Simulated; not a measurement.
This script for the program, Python API starts 4 runs on BrIn. What input does the engine get in each?

The script, `run_basis.py`:
```python
"""How the energy of BrIn converges with the basis."""

import dft as az

GEOMETRY = """
In    0.00000    0.00000    0.00000
Br    0.00000    0.00000    2.50500
"""

geometry = az.Crystal.molecule()
for line in GEOMETRY.strip().splitlines():
    symbol, *xyz = line.split()
    geometry = geometry.atom(symbol, [float(v) for v in xyz])

job = (
    geometry.calculation()
    .functional("b3lyp", dispersion="d3bj")
)

energies = {}
for basis in ["def2-SVP", "def2-SVPD", "def2-TZVP", "def2-TZVPP"]:
    r = job.basis(gaussian=basis).run(threads=1).report
    size = r["n_frozen"] + r["n_occupied"][0] + r["n_virtual"][0]
    energies[basis] = (r["reference_energy_ev"] / 27.211386246, r["free_energy_ev"] / 27.211386246)
    print(f"{basis:14s} {size:4d} orbitals  reference {energies[basis][0]:14.6f} Ha  total {energies[basis][1]:14.6f} Ha")

last = energies["def2-TZVPP"][1]
for basis, (_, total) in energies.items():
    print(f"{basis:14s} lies {27.211386 * (total - last):9.4f} eV above def2-TZVPP")
```

Run 1:
```yaml
crystal:
  periodic: [false, false, false]
  atoms:
    - { symbol: In, position_ang: [0.0, 0.0, 0.0] }
    - { symbol: Br, position_ang: [0.0, 0.0, 2.505] }
basis:
  gaussian:
    orbitals: def2-SVP
hamiltonian:
  xc: b3lyp
  dispersion: d3bj
```

Run 2, against run 1:
```diff
-    orbitals: def2-SVP
+    orbitals: def2-SVPD
```

Run 3, against run 1:
```diff
-    orbitals: def2-SVP
+    orbitals: def2-TZVP
```

Run 4, against run 1:
```diff
-    orbitals: def2-SVP
+    orbitals: def2-TZVPP
```

`python run_basis.py` gives:
```text
def2-SVP         58 orbitals  reference   -2764.155356 Ha  total   -2764.158865 Ha
def2-SVPD        73 orbitals  reference   -2764.161079 Ha  total   -2764.164587 Ha
def2-TZVP        98 orbitals  reference   -2764.476880 Ha  total   -2764.480388 Ha
def2-TZVPP       98 orbitals  reference   -2764.476880 Ha  total   -2764.480388 Ha
def2-SVP       lies    8.7491 eV above def2-TZVPP
def2-SVPD      lies    8.5934 eV above def2-TZVPP
def2-TZVP      lies    0.0000 eV above def2-TZVPP
def2-TZVPP     lies    0.0000 eV above def2-TZVPP
```

Against def2-SVP: def2-SVPD -5.7 mHa, def2-TZVP -321.5 mHa and def2-TZVPP -321.5 mHa. The last step alone is +0.00 mHa (these two sets differ little on atoms other than hydrogen). From the first set to the last the time grows from 1.1 to 1.4 s.

Caveats:
- The drop along the ladder measures the basis error, and is no property of the molecule.
- The geometry is a force-field or estimated start, not a minimum of this method, and the last set is no limit. Much of the fall in a total is atomic energy, which cancels in bond and reaction energies.
- def2 sets replace the cores of elements past krypton by effective core potentials.
- Total less reference energy is the dispersion correction.
- b3lyp holds the VWN-RPA fit, as in Gaussian; the form of ORCA and Turbomole is b3lyp5.
- The spin state was assumed, and another may lie lower.
- It ran for 6.6 s on 1 thread of Intel(R) Xeon(R) Processor @ 2.30GHz, with other jobs on the host, peak memory 0.28 GiB.
